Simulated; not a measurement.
# Ir3S: one candidate structure, part 2 of 2

Aim: relax Ir3S from this start, Cu3Au (L1_2) type (Pm-3m, No. 221), and see where it ends.

DFT PBE, scalar-relativistic, plane waves, PAW. Earlier steps stand in the parts before.

## (4) The relaxation

input.yaml

```yaml
crystal:
  lattice:
    - [3.8779319896, 0.0, 0.0]
    - [0.0, 3.8779319896, 0.0]
    - [0.0, 0.0, 3.8779319896]
  atoms:
    - { symbol: Ir, position: [0.0, 0.5, 0.5] }
    - { symbol: Ir, position: [0.5, 0.0, 0.5] }
    - { symbol: Ir, position: [0.5, 0.5, 0.0] }
    - { symbol: S, position: [0.0, 0.0, 0.0] }
basis:
  ecutwfc: 420
kpoints:
  mp_grid: { grid: [12, 12, 12] }
hamiltonian:
  xc: pbe
scf:
  occupations: { method: gaussian, width: 0.1 }
output:
  forces: true
  stress: true
  eigenvalues: true
relax:
  adjacent_minimum: "off"
  f_tol: 0.01
  max_steps: 80
  cell: { stress_tol: 0.05 }
```

Launch:

```bash
> dft run input.yaml --threads 1 --pin off --max-ram 2560MiB --backend cpu --events-out ev --progress --plain --runs-dir out
```

Standard output, cut to the lines that bear on the results:

```text
Warning: RAYON_NUM_THREADS=1 ignored (pool sized by the plan → 1); use --threads N
[...]
Pseudopotentials: kind: paw
Pseudopotential: Ir, paw, valence charge 17, recommended cutoff 420 eV (normal), Ir.paw
Pseudopotential: S, paw, valence charge 6, recommended cutoff 420 eV (normal), S.paw
Functional definition: PBE
[...]
Crystal: 4 atoms, lattice volume = 58.318 Å³
Basis set: ecut = 420 eV, 1141 PW (Γ), exchange–correlation on 54×54×54 points (8 copies of the dense FFT grid, shifted against one another)
Bands: 35, of which v1, the nominal top of the filled ones, is band 29 counted from 1 (28 counted from 0)
Symmetry: 48 space group operations
Space group: Pm-3m (ITA 221), of the structure as read, at distance tolerance 3.9e-5 Å
k-points: 84 of 1728
[...]
SCF iter   1: F=—  HF=-36705.101041 eV  |F-HF|=—  |Δ(HF+E_count)|=         —  Δρ=8.34e-3  dr2=4.77e-2  ethr=1.77e-3  ⟨swp⟩=5.3  Hψ=11125  notcnv=0
[...]
  atom   4  S     -0.00000000     0.00000000     0.00000000
[...]
--- Stress (GPa, compression-positive) ---
       -0.000795      -0.000000       0.000000
        0.000000      -0.000795       0.000000
        0.000000       0.000000      -0.000795
  P = ⅓ Tr σ = -0.0008 GPa (-0.008 kbar)
--- Band table (eV; the first three rows and the last of 84) ---
[...]
--- Relaxed structure (3 steps of the walk, 2 accepted, 1 SCFs on fresh bases) ---
  F+E_penalty+E_count = -36705.09556000 eV   max|allowed force component| = 2.024e-29 eV/Å   (the final SCF, on the basis selected at the relaxed cell)
  cell:  # Å, volume = 58.2375 Å³
    - [3.8761534807850966, -4.81482486096809e-35, -3.209883240645393e-35]
    - [-8.024708101613482e-35, 3.8761534807850966, 0.0]
    - [3.209883240645393e-35, 0.0, 3.8761534807850966]
  atoms:
    - { symbol: Ir, position: [3.64638607486103e-47, 0.5, 0.5] }
    - { symbol: Ir, position: [0.5, -1.0597512075515556e-48, 0.5] }
    - { symbol: Ir, position: [0.5, 0.5, -3.1759126667670515e-48] }
    - { symbol: S, position: [-5.387344209393313e-47, 2.2349244536784487e-48, 1.5291588367273595e-48] }
```

Wall time 18 s (1 thread of Intel Xeon 6975P-C (Granite Rapids), shared host); peak memory 0.48 GiB.

The steps of the relaxation:

```
step  energy from step 1 (eV/cell)  largest force component (eV/Å)  pressure (GPa)  volume (Å³)
   1                        0.0000                          0.0000           -0.35        58.32
   2                        0.0000                          0.0000            0.44        58.13
   3                       -0.0001                          0.0000            0.00        58.24
   4                       -0.0001                          0.0000            0.00        58.24
```

Step 1 is the start. Step 4 repeats the geometry before it on a plane-wave basis chosen anew for that cell, so its energy need not be comparable with the rows above. Step 2 was tried and not accepted.

|  | before | after | change |
| --- | --- | --- | --- |
| a (Å) | 3.878 | 3.876 | 0.0 % |
| b (Å) | 3.878 | 3.876 | 0.0 % |
| c (Å) | 3.878 | 3.876 | 0.0 % |
| volume (Å³/atom) | 14.58 | 14.56 | -0.1 % |
| shortest distance (Å) | 2.742 | 2.741 | 0.0 % |
| space group (0.01 Å) | Pm-3m | Pm-3m | same |

The run keeps the 48 symmetry operations of the start, so it could not have lowered the symmetry.

## (5) A further run, with the input changed

input.yaml

```yaml
crystal:
  lattice:
    - [3.8761534808, 0.0, 0.0]
    - [0.0, 3.8761534808, 0.0]
    - [0.0, 0.0, 3.8761534808]
  atoms:
    - { symbol: Ir, position: [0.0, 0.5, 0.5] }
    - { symbol: Ir, position: [0.5, 0.0, 0.5] }
    - { symbol: Ir, position: [0.5, 0.5, 0.0] }
    - { symbol: S, position: [0.0, 0.0, 0.0] }
basis:
  ecutwfc: 420
kpoints:
  mp_grid: { grid: [0, 12, 12] }
hamiltonian:
  xc: pbe
scf:
  occupations: { method: gaussian, width: 0.1 }
  max_iter: 50
output:
  forces: true
  eigenvalues: true
  stress: true
```

Launch:

```bash
> dft run input.yaml --threads 1 --pin off --max-ram 2560MiB --backend cpu --events-out ev --progress --plain --runs-dir out
```

Standard output:

```text
Error: invalid value for `kpoints.mp_grid.grid`: each dimension must be in 1..=255
```

Wall time 0.06 s (1 thread of Intel Xeon 6975P-C (Granite Rapids), shared host); peak memory 0.093 GiB.

## (6) Reading the log

The program refused the input before any cycle. The line that matters: «invalid value for `kpoints.mp_grid.grid`: each dimension must be in 1..=255»

The suspect setting: kpoints.mp_grid.grid is [0, 12, 12]. The k-point mesh is ill-defined.

The cure: set kpoints.mp_grid.grid to [12, 12, 12].

## (7) Results

What follows sums up all 2 parts. Changes of volume or cell count from the first structure of part 1.

Formation energies count from the elements, computed with the same settings in runs not shown here.

| quantity | value |
| --- | --- |
| cell | a = 3.876 Å, b = 3.876 Å, c = 3.876 Å, α = 90.00°, β = 90.00°, γ = 90.00° |
| space group | Pm-3m (No. 221) |
| volume | 14.56 Å³/atom |
| gap on the mesh | none (metal) |
| formation energy from the elements | +0.727 eV/atom |

**Reading.** The space group stayed Pm-3m, and from the first guess the volume went from 14.97 to 14.56 Å³/atom. The formation energy of +0.73 eV/atom is positive, so the elements lie lower than this structure; another structure of the compound can lie lower. Spin-orbit coupling is left out for Ir. A spin-polarised run here lost its starting moments, which speaks against magnetism, though one start doesn't rule it out.
